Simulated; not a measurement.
# NiHgH3: a trial structure relaxed

Aim: relax NiHgH3 from this start, cubic perovskite type (Pm-3m, No. 221), and see where it ends.

Program: an electronic-structure code. Level of theory: DFT PBE, scalar-relativistic, plane waves, PAW. These are calculated values, not measurements.

1 further run of the same task is left out (it didn't finish).

## (1) The structure to begin with

It takes space group Pm-3m (No. 221, cubic). Conventional cell: a = 3.690 Å, b = 3.690 Å, c = 3.690 Å, α = 90.00°, β = 90.00°, γ = 90.00°. Around Ni (site symmetry m-3m) lie 12 H at 2.61 Å. Hg (site symmetry m-3m) has 6 H at 1.85 Å in its first shell of neighbours. H (site symmetry 4/mmm) is surrounded by 2 Hg at 1.85 Å and 4 Ni at 2.61 Å.

Coordinates:

```cif
data_structure
_symmetry_space_group_name_H-M 'Pm-3m'
_symmetry_Int_Tables_number 221
_cell_length_a 3.6901
_cell_length_b 3.6901
_cell_length_c 3.6901
_cell_angle_alpha 90.000
_cell_angle_beta 90.000
_cell_angle_gamma 90.000
_cell_volume 50.25
loop_
_atom_site_label
_atom_site_type_symbol
_atom_site_symmetry_multiplicity
_atom_site_Wyckoff_symbol
_atom_site_fract_x
_atom_site_fract_y
_atom_site_fract_z
_atom_site_occupancy
Ni1 Ni 1 a 0.00000 0.00000 0.00000 1
Hg1 Hg 1 b 0.50000 0.50000 0.50000 1
H1 H 3 c 0.00000 0.50000 0.50000 1
```

## (2) Quick check of gap, pressure and forces

Contents of input.yaml:

```yaml
crystal:
  lattice:
    - [3.6900716932, 0.0, 0.0]
    - [0.0, 3.6900716932, 0.0]
    - [0.0, 0.0, 3.6900716932]
  atoms:
    - { symbol: Ni, position: [0.0, 0.0, 0.0], spin: 2.0 }
    - { symbol: Hg, position: [0.5, 0.5, 0.5] }
    - { symbol: H, position: [0.0, 0.5, 0.5] }
    - { symbol: H, position: [0.5, 0.0, 0.5] }
    - { symbol: H, position: [0.5, 0.5, 0.0] }
basis:
  ecutwfc: 420
kpoints:
  mp_grid: { grid: [6, 6, 6] }
hamiltonian:
  xc: pbe
scf:
  occupations: { method: gaussian, width: 0.1 }
  lower_state_search: "off"
output:
  forces: true
  stress: true
  eigenvalues: true
  populations: true
magnetization:
  spin_polarized: true
```

On the command line:

```console
dft run input.yaml --threads 1 --pin off --max-ram 2560MiB --backend cpu --events-out ev --progress --plain --runs-dir out
```

Standard output, cut to the lines that bear on the results:

```text
Warning: RAYON_NUM_THREADS=1 ignored (pool sized by the plan → 1); use --threads N
[...]
Pseudopotentials: kind: paw
Pseudopotential: Ni, paw, valence charge 18, recommended cutoff 420 eV (normal), Ni.paw
Pseudopotential: Hg, paw, valence charge 20, recommended cutoff 420 eV (normal), Hg.paw
Pseudopotential: H, paw, valence charge 1, recommended cutoff 420 eV (normal), H.paw
Functional definition: PBE
[...]
Crystal: 5 atoms, lattice volume = 50.246 Å³
Basis set: ecut = 420 eV, 1021 PW (Γ), exchange–correlation on 50×50×50 points (8 copies of the dense FFT grid, shifted against one another)
Bands: 27, of which v1, the nominal top of the filled ones, is band 21 counted from 1 (20 counted from 0)
Symmetry: 48 space group operations
[...]
  atom   2  Hg     0.00000000     0.00000000     0.00000000
  atom   3  H      0.00000000    -0.00000000    -0.00000000
  atom   4  H     -0.00000000    -0.00000000     0.00000000
  atom   5  H     -0.00000000     0.00000000     0.00000000
[...]
--- Stress (GPa, compression-positive) ---
        3.399508      -0.000000       0.000000
        0.000000       3.399508       0.000000
        0.000000       0.000000       3.399508
  P = ⅓ Tr σ = 3.3995 GPa (33.995 kbar)
--- Band table (eV; the first three rows and the last of 40) ---
[... band rows left out ...]
[...]
--- Löwdin populations: 5 sites ---
  site symbol       q [e]    m [muB]
     0     Ni     17.6529     0.2522
     1     Hg     18.8135     0.0017
     2      H      1.3676     0.0063
     3      H      1.3676     0.0063
     4      H      1.3676     0.0063
  spilling = 0.010510 (of n_electrons = 41.000000)
```

Wall time 2.3 s (1 thread of AMD EPYC 9R45 (Zen 5), shared host); peak memory 0.4 GiB.

By site:

```
atom  moment in the atom's sphere (μB)  Löwdin electrons
 Ni1                              0.27             17.65
 Hg2                              0.00             18.81
  H3                              0.00              1.37
  H4                              0.00              1.37
  H5                              0.00              1.37
```

The Löwdin counts miss 0.43 of the 41 electrons, which the atomic orbitals do not span, so they are no charges.

The probe gives pressure 3.4 GPa, largest force 0.00 eV/Å, gap on this mesh none (metal). The gap decides the next run's mesh: 10×10×10 points.

## (3) Relaxing cell and atoms

input.yaml, as its differences from that of step 2:

```diff
@@ -6,3 +6,3 @@
   atoms:
-    - { symbol: Ni, position: [0.0, 0.0, 0.0], spin: 2.0 }
+    - { symbol: Ni, position: [0.0, 0.0, 0.0], spin: 0.29 }
     - { symbol: Hg, position: [0.5, 0.5, 0.5] }
@@ -14,3 +14,3 @@
 kpoints:
-  mp_grid: { grid: [6, 6, 6] }
+  mp_grid: { grid: [10, 10, 10] }
 hamiltonian:
@@ -19,3 +19,2 @@
   occupations: { method: gaussian, width: 0.1 }
-  lower_state_search: "off"
 output:
@@ -27 +26,6 @@
   spin_polarized: true
+relax:
+  adjacent_minimum: "off"
+  f_tol: 0.01
+  max_steps: 80
+  cell: { stress_tol: 0.05 }
```

On the command line:

```console
dft run input.yaml --threads 1 --pin off --max-ram 2560MiB --backend cpu --events-out ev --progress --plain --runs-dir out
```

Standard output:

```text
Warning: RAYON_NUM_THREADS=1 ignored (pool sized by the plan → 1); use --threads N
Engine: dft, x86_64-unknown-linux-gnu
[... 5 set-up lines as earlier in the session ...]
  parameter kappa = 0.804
  parameter beta = 0.06672455060314922
  exchange = pbe_x(kappa = kappa, mu = beta*pi^2/3)
  correlation = pbe_c(beta = beta)
Crystal: 5 atoms, lattice volume = 50.246 Å³
Basis set: ecut = 420 eV, 1021 PW (Γ), exchange–correlation on 50×50×50 points (8 copies of the dense FFT grid, shifted against one another)
Bands: 26, of which v1, the nominal top of the filled ones, is band 21 counted from 1 (20 counted from 0)
[... 1 set-up line as earlier in the session ...]
Space group: Pm-3m (ITA 221), of the structure as read, at distance tolerance 3.7e-5 Å
Magnetic group: BNS 221.92 (UNI 1594), of the structure as read, at distance tolerance 3.7e-5 Å
k-points: 56 of 1000
Non-local potential: Ni, projectors of the file, l = 0: 3, l = 1: 2, l = 2: 3, l = 3: 1
Non-local potential: Hg, projectors of the file, l = 0: 3, l = 1: 2, l = 2: 2, l = 3: 1
Non-local potential: H, projectors of the file, l = 0: 2, l = 1: 1
PAW form: soft (Blöchl's): semilocal exchange-correlation on the pseudo side does not see the compensation charge
PAW one-centre angular grid: Ni, 590 points (default); XC on 64 Gauss nodes
PAW one-centre angular grid: Hg, 590 points (default); XC on 64 Gauss nodes
PAW one-centre angular grid: H, 110 points (default); XC on 64 Gauss nodes
Initial density: superposition of atomic densities (chi_scale 0.1, normalization cell)
Starting moments: Σ|m| = 0.29 μB on 1 of 5 sites
Initial wavefunctions: pseudopotential atomic-orbital guess
Functional: x = pbe(κ = 0.804, μ = 0.2195149727645171), c = pbe(β = 0.06672455060314922)
SCF iter   1: F=—  HF=-19693.806005 eV  |F-HF|=—  |Δ(HF+E_count)|=         —  Δρ=7.34e-2 (↑7.34e-2 ↓6.70e-2)  dr2=8.84e0  dr2_m=9.25e-3  M=0.331 μB ∫|m|=0.340 μB  β_m=0.30  ethr=3.10e-3  ⟨swp⟩=5.8  Hψ=11297  notcnv=0
Mixer restart at iter 1: flushing history
preconditioner: auto → Kerker (q_TF=auto, 2.637 Å⁻¹)  [metal: Δε(μ)=0.004 eV  Ē_g=8.304 eV  σ=0.100 eV  W_gap=0.02  n_scr=18 (ndim 8)  ℏωp=26.2 eV  f_vac=0.000  D(μ)=3.63/eV (n_scr^D=32)]
spin=Collinear: Kerker preconditioning applied to the charge; magnetization (m = ρ↑ − ρ↓) channel mixes plain (no charge-response kernel on spin).
SCF iter   2: F=—  HF=-19695.054302 eV  |F-HF|=—  |Δ(HF+E_count)|=    1.25e0  Δρ=2.81e-2 (↑2.81e-2 ↓2.38e-2)  dr2=1.75e0  dr2_m=1.04e-2  M=0.361 μB ∫|m|=0.374 μB  β_m=0.38  ethr=3.10e-3  ⟨swp⟩=2.7  Hψ=6544  notcnv=0  defer=72
SCF iter   3: F=—  HF=-19695.420184 eV  |F-HF|=—  |Δ(HF+E_count)|=   3.66e-1  Δρ=2.56e-2 (↑2.56e-2 ↓2.34e-2)  dr2=1.34e0  dr2_m=1.11e-3  M=0.343 μB ∫|m|=0.364 μB  β_m=0.43  ethr=3.10e-3  ⟨swp⟩=2.0  Hψ=4288  notcnv=0  defer=71
SCF iter   4: F=—  HF=-19695.770743 eV  |F-HF|=—  |Δ(HF+E_count)|=   3.51e-1  Δρ=7.04e-3 (↑6.60e-3 ↓7.04e-3)  dr2=1.30e-1  dr2_m=2.44e-4  M=0.344 μB ∫|m|=0.374 μB  β_m=0.65  ethr=3.10e-3  ⟨swp⟩=2.4  Hψ=4256  notcnv=0  defer=75
SCF iter   5: F=—  HF=-19695.743103 eV  |F-HF|=—  |Δ(HF+E_count)|=         —  Δρ=4.62e-3 (↑2.60e-3 ↓4.62e-3)  dr2=1.07e-2  dr2_m=9.92e-4  M=0.367 μB ∫|m|=0.401 μB  β_m=0.65  ethr=3.17e-4  ⟨swp⟩=2.0  Hψ=4836  notcnv=0  defer=104
Mixer restart at iter 5: flushing history
SCF iter   6: F=—  HF=-19695.750682 eV  |F-HF|=—  |Δ(HF+E_count)|=   7.58e-3  Δρ=4.75e-3 (↑2.02e-3 ↓4.75e-3)  dr2=3.01e-3  dr2_m=4.69e-3  M=0.406 μB ∫|m|=0.443 μB  β_m=0.82  ethr=2.61e-5  ⟨swp⟩=2.0  Hψ=3542  notcnv=0  defer=107
SCF iter   7: F=—  HF=-19695.754243 eV  |F-HF|=—  |Δ(HF+E_count)|=   3.56e-3  Δρ=4.68e-3 (↑2.41e-3 ↓4.68e-3)  dr2=2.34e-3  dr2_m=5.69e-3  M=0.448 μB ∫|m|=0.489 μB  β_m=0.33  ethr=7.33e-6  ⟨swp⟩=1.7  Hψ=3359  notcnv=0  defer=107
SCF iter   8: F=—  HF=-19695.755124 eV  |F-HF|=—  |Δ(HF+E_count)|=   8.81e-4  Δρ=2.08e-3 (↑2.08e-3 ↓4.22e-4)  dr2=1.51e-3  dr2_m=5.83e-4  M=0.447 μB ∫|m|=0.490 μB  β_m=0.60  ethr=5.70e-6  ⟨swp⟩=2.0  Hψ=3662  notcnv=0  defer=107
SCF iter   9: F=—  HF=-19695.754762 eV  |F-HF|=—  |Δ(HF+E_count)|=   3.62e-4  Δρ=2.97e-4 (↑2.62e-4 ↓2.97e-4)  dr2=1.48e-4  dr2_m=2.51e-6  M=0.482 μB ∫|m|=0.532 μB  β_m=0.77  ethr=3.68e-6  ⟨swp⟩=2.0  Hψ=4078  notcnv=0  defer=107
SCF iter  10: F=—  HF=-19695.754747 eV  |F-HF|=—  |Δ(HF+E_count)|=   1.49e-5  Δρ=1.92e-4 (↑1.92e-4 ↓3.81e-5)  dr2=1.47e-5  dr2_m=5.01e-6  M=0.484 μB ∫|m|=0.534 μB  β_m=0.84  ethr=3.61e-7  ⟨swp⟩=2.7  Hψ=4724  notcnv=0  defer=107
SCF iter  11: F=—  HF=-19695.754812 eV  |F-HF|=—  |Δ(HF+E_count)|=   6.50e-5  Δρ=4.14e-5 (↑2.52e-5 ↓4.14e-5)  dr2=1.94e-7  dr2_m=4.39e-7  M=0.486 μB ∫|m|=0.538 μB  β_m=0.89  ethr=3.59e-8  ⟨swp⟩=1.5  Hψ=3304  notcnv=0  defer=107
SCF iter  12: F=—  HF=-19695.754812 eV  |F-HF|=—  |Δ(HF+E_count)|=   3.94e-7  Δρ=1.35e-5 (↑1.35e-5 ↓5.71e-6)  dr2=7.21e-8  dr2_m=2.72e-8  M=0.487 μB ∫|m|=0.539 μB  β_m=0.95  ethr=4.74e-10  ⟨swp⟩=2.0  Hψ=5061  notcnv=0  defer=107
SCF iter  13: F=—  HF=-19695.754813 eV  |F-HF|=—  |Δ(HF+E_count)|=   1.28e-8  Δρ=4.33e-6 (↑3.93e-6 ↓4.33e-6)  dr2=2.26e-9  dr2_m=7.47e-9  M=0.487 μB ∫|m|=0.538 μB  β_m=0.96  ethr=1.76e-10  ⟨swp⟩=2.3  Hψ=3655  notcnv=0  defer=107
SCF iter  14: F=-19695.754813 eV  HF=-19695.754813 eV  |F-HF|=3.40e-9  |Δ(HF+E_count)|=   2.56e-9  Δρ=2.22e-6 (↑9.06e-7 ↓2.22e-6)  dr2=4.23e-9  dr2_m=2.31e-10  M=0.487 μB ∫|m|=0.539 μB  ethr=5.51e-12  ⟨swp⟩=5.4  Hψ=10007  notcnv=0
SCF 1 converged in 14 iterations: F = -19695.754813 eV  dr2 = 4.23e-9
relax step   1: F+E_penalty+E_count = -19695.75481250 eV  Δ(F+E_penalty+E_count) = +0.000e0 eV  max|allowed force component| = 8.015e-29 eV/Å  Δτ_max = 0.0000 Å  P = +3.694 GPa  Ω = 50.246 Å³  (14 SCF iters, dr2 threshold 1.00e-7 eV, accepted)
[... 17 lines left out ...]
relax step   2: F+E_penalty+E_count = -19695.77771604 eV  Δ(F+E_penalty+E_count) = -2.290e-2 eV  max|allowed force component| = 2.028e-29 eV/Å  Δτ_max = 0.0000 Å  P = -0.894 GPa  Ω = 53.544 Å³  energy of the carried Pulay correction = -3.119e-3 eV  (9 SCF iters, dr2 threshold 5.00e-7 eV, accepted)
[... 15 lines left out ...]
relax step   3: F+E_penalty+E_count = -19695.78041891 eV  Δ(F+E_penalty+E_count) = -2.703e-3 eV  max|allowed force component| = 1.413e-28 eV/Å  Δτ_max = 0.0000 Å  P = -0.082 GPa  Ω = 52.868 Å³  energy of the carried Pulay correction = -2.496e-3 eV  (10 SCF iters, dr2 threshold 5.00e-7 eV, accepted)
[... 12 lines left out ...]
relax step   4: F+E_penalty+E_count = -19695.78049854 eV  Δ(F+E_penalty+E_count) = -7.963e-5 eV  max|allowed force component| = 1.004e-29 eV/Å  Δτ_max = 0.0000 Å  P = +0.002 GPa  Ω = 52.801 Å³  energy of the carried Pulay correction = -2.433e-3 eV  (8 SCF iters, dr2 threshold 1.69e-8 eV, accepted)
[... 19 lines left out ...]
relax step   5: F+E_penalty+E_count = -19695.78308818 eV  Δ(F+E_penalty+E_count) = -2.590e-3 eV  max|allowed force component| = 1.002e-29 eV/Å  Δτ_max = 0.0000 Å  P = +0.021 GPa  Ω = 52.801 Å³  stress off target by 2.07e-2 GPa  SCF on the basis re-selected at this cell (its energy is not comparable with the rows above)  (14 SCF iters)
basis re-selected at this cell: Δ(F+E_penalty+E_count) = -2.590e-3 eV, ΔP = +0.018 GPa vs the last step (what re-selecting the basis moved, of the pressure what is left beyond the Pulay correction that the steps carried, after the strain that the cell walked since its last selection, with what the two solves' SCF thresholds leave and, on support functions, any second-order correction that the steps lacked; it is no measure of the basis error at this ecutwfc). The dense FFT grid was sized anew with the basis: this SCF ran on 27×27×27 points, the steps before it on 25×25×25, so part of this shift can come from that change (see relax.cell in the input reference). This SCF's stress stands 2.07e-2 GPa from its target on what of the cell is left free (relax.cell.stress_tol is 5.00e-2 GPa) and its largest allowed force component is 1.00e-29 eV/Å (relax.f_tol is 1.00e-2 eV/Å): within both
SCF converged after 14 iterations
Magnetization: 0.5823 μB (20.7911 up, 20.2089 down)
Absolute magnetization: 0.6455 μB (∫|ρ↑−ρ↓|, with the PAW one-centre terms)
Spin contamination: 0.0138 ħ² per cell (⟨S²⟩ above its minimum at these occupations)
Per-site moments (μB) at R_I (Å): [(0.5461312799449347, 1.094263324808799), (0.006993641697961878, 0.7737610173760394), (0.016187710237484113, 0.7737610173760394), (0.01618771023748407, 0.7737610173760394), (0.016187710237484085, 0.7737610173760394)]
Free energy (F): -19695.783088 eV
Harris-Foulkes:  -19695.783088 eV  (|F-HF|=0.00e0)
Internal energy: -19695.768672 eV  (E = F + TS)
E sigma→0 (E₀):  -19695.775880 eV
Entropy (-TS):   -0.014416 eV (-2.883 meV/atom)
Fermi energy:    10.920411 eV
--- Per-component energies (eV) ---
  E_band       = -876.508402
  E_kinetic    = 925.882597
  E_local      = -7299.623061  (includes V_loc(G=0)·N_el)
  E_nonlocal   = 731.122966
  E_hartree    = 3083.098712
  E_xc         = -327.849279
  E_vxc        = -400.844430  (∫ρ·V_xc dr)
  E_paw        = -11592.094672  (= ΣΔE_a)
  E_vpaw       = -999.242258  (= ΣTr[D̂ρ^β])
  E_aug_tail   = -0.001603  (compensation charges beyond the density's cutoff)
  E_ewald      = -5216.304332
  E_smearing   = -0.014416  (= −TS)
  E_closure    = 0.000000  (closes the sum)
  Σ components = -19695.783088   (vs F -19695.783088, Δ=0.00e0)
--- Forces (eV/Å), atoms counted from 1 ---
  atom   1  Ni    -0.00000000     0.00000000     0.00000000
  atom   2  Hg    -0.00000000     0.00000000     0.00000000
  atom   3  H      0.00000000    -0.00000000    -0.00000000
  atom   4  H     -0.00000000     0.00000000     0.00000000
  atom   5  H     -0.00000000     0.00000000     0.00000000
  max |Σ_I F_I| component: 1.30e-29 eV/Å
--- Stress (GPa, compression-positive) ---
        0.020662      -0.000000      -0.000000
       -0.000000       0.020662       0.000000
       -0.000000       0.000000       0.020662
  P = ⅓ Tr σ = 0.0207 GPa (0.207 kbar)
--- Band table (eV; the first three rows and the last of 112) ---
  k-point 0 ↑: bands = ["-105.3971", "-91.4589", "-53.8139", "-53.8139", "-53.8139", "-51.9208", "-51.9208", "-51.9208", "-0.1036", "0.8128", "0.8128", "3.0374", "3.0374", "3.0374", "9.5400", "9.5400", "9.9133", "9.9133", "9.9133", "12.9614", "12.9614", "13.3513", "13.4572", "13.4572", "13.4572", "23.3130"]
[... 3 lines left out ...]
--- Relaxed structure (4 steps of the walk, 4 accepted, 1 SCFs on fresh bases) ---
  F+E_penalty+E_count = -19695.78308818 eV   max|allowed force component| = 1.002e-29 eV/Å   (the final SCF, on the basis selected at the relaxed cell)
  cell:  # Å, volume = 52.8006 Å³
    - [3.7515685690959484, -1.0913603018194335e-33, -1.79753461476142e-33]
    - [-1.6049416203226963e-33, 3.7515685690959484, -6.419766481290786e-35]
    - [-1.0271626370065257e-33, -6.419766481290786e-35, 3.7515685690959484]
  atoms:
    - { symbol: Ni, position: [5.514976791160804e-34, -2.9923533377869903e-34, -8.524727532073361e-35] }
    - { symbol: Hg, position: [0.5, 0.5, 0.5] }
    - { symbol: H, position: [-2.400841631480272e-34, 0.5, 0.5] }
    - { symbol: H, position: [0.5, 5.741143031797331e-35, 0.5] }
    - { symbol: H, position: [0.5, 0.5, 5.393194969266416e-35] }
--- Löwdin populations: 5 sites ---
  site symbol       q [e]    m [muB]
     0     Ni     17.6353     0.5254
     1     Hg     18.8341     0.0173
     2      H      1.3736     0.0219
     3      H      1.3736     0.0219
     4      H      1.3736     0.0219
  spilling = 0.009996 (of n_electrons = 41.000000)
```

It took 22 s on 1 thread of AMD EPYC 9R45 (Zen 5), shared host; peak memory 0.5 GiB.

Relaxation path:

```
step  E - E(step 1) (eV/cell)  largest force component (eV/Å)  pressure (GPa)  volume (Å³)
   1                   0.0000                          0.0000            3.69        50.25
   2                  -0.0229                          0.0000           -0.89        53.54
   3                  -0.0256                          0.0000           -0.08        52.87
   4                  -0.0257                          0.0000            0.00        52.80
   5                  -0.0283                          0.0000            0.02        52.80
```

Step 1 is the start. Step 5 repeats the geometry before it on a plane-wave basis chosen anew for that cell, so its energy need not be comparable with the rows above.

|  | before | after | change |
| --- | --- | --- | --- |
| a (Å) | 3.690 | 3.752 | +1.7 % |
| b (Å) | 3.690 | 3.752 | +1.7 % |
| c (Å) | 3.690 | 3.752 | +1.7 % |
| volume (Å³/atom) | 10.05 | 10.56 | +5.1 % |
| shortest distance (Å) | 1.845 | 1.876 | +1.7 % |
| space group (0.01 Å) | Pm-3m | Pm-3m | same |

Forces and stress were held to the start's 48 operations: a distortion of lower symmetry was not tested.

Per atom:

```
atom  moment in the atom's sphere (μB)  Löwdin electrons
 Ni1                              0.55             17.64
 Hg2                              0.01             18.83
  H3                              0.02              1.37
  H4                              0.02              1.37
  H5                              0.02              1.37
```

The Löwdin counts miss 0.41 of the 41 electrons, which the atomic orbitals do not span, so they are no charges.

## (4) Reference for the rattle test

Contents of input.yaml:

```yaml
crystal:
  lattice:
    - [3.7515685691, 0.0, 0.0]
    - [0.0, 3.7515685691, 0.0]
    - [0.0, 0.0, 3.7515685691]
  atoms:
    - { symbol: Ni, position: [0.0, 0.0, 0.0], spin: 0.6 }
    - { symbol: Hg, position: [0.5, 0.5, 0.5] }
    - { symbol: H, position: [1.0, 0.5, 0.5] }
    - { symbol: H, position: [0.5, 0.0, 0.5] }
    - { symbol: H, position: [0.5, 0.5, 0.0] }
basis:
  ecutwfc: 420
kpoints:
  mp_grid: { grid: [6, 6, 6] }
hamiltonian:
  xc: pbe
scf:
  occupations: { method: gaussian, width: 0.1 }
output:
  forces: true
  stress: true
  eigenvalues: true
  populations: true
magnetization:
  spin_polarized: true
```

On the command line:

```console
dft run input.yaml --threads 1 --pin off --max-ram 2560MiB --backend cpu --events-out ev --progress --plain --runs-dir out
```

Standard output, cut to the lines that bear on the results:

```text
Warning: RAYON_NUM_THREADS=1 ignored (pool sized by the plan → 1); use --threads N
[...]
[... 5 set-up lines as earlier in the session ...]
[...]
Crystal: 5 atoms, lattice volume = 52.801 Å³
[...]
       -0.363836      -0.000000       0.000000
        0.000000      -0.363836       0.000000
        0.000000      -0.000000      -0.363836
  P = ⅓ Tr σ = -0.3638 GPa (-3.638 kbar)
--- Band table (eV; the first three rows and the last of 40) ---
[... band rows left out ...]
[...]
--- Löwdin populations: 5 sites ---
  site symbol       q [e]    m [muB]
     0     Ni     17.6357     0.3020
     1     Hg     18.8360     0.0013
     2      H      1.3696     0.0067
     3      H      1.3696     0.0067
     4      H      1.3696     0.0067
  spilling = 0.010231 (of n_electrons = 41.000000)
```

Run time: 2.1 s. Hardware: 1 thread of AMD EPYC 9R45 (Zen 5), shared host; peak memory 0.41 GiB.

Site by site:

```
atom  moment in the atom's sphere (μB)  Löwdin electrons
 Ni1                              0.32             17.64
 Hg2                              0.00             18.84
  H3                              0.01              1.37
  H4                              0.01              1.37
  H5                              0.01              1.37
```

The Löwdin counts miss 0.42 of the 41 electrons, which the atomic orbitals do not span, so they are no charges.

(Part 1 of 3 ends here.)
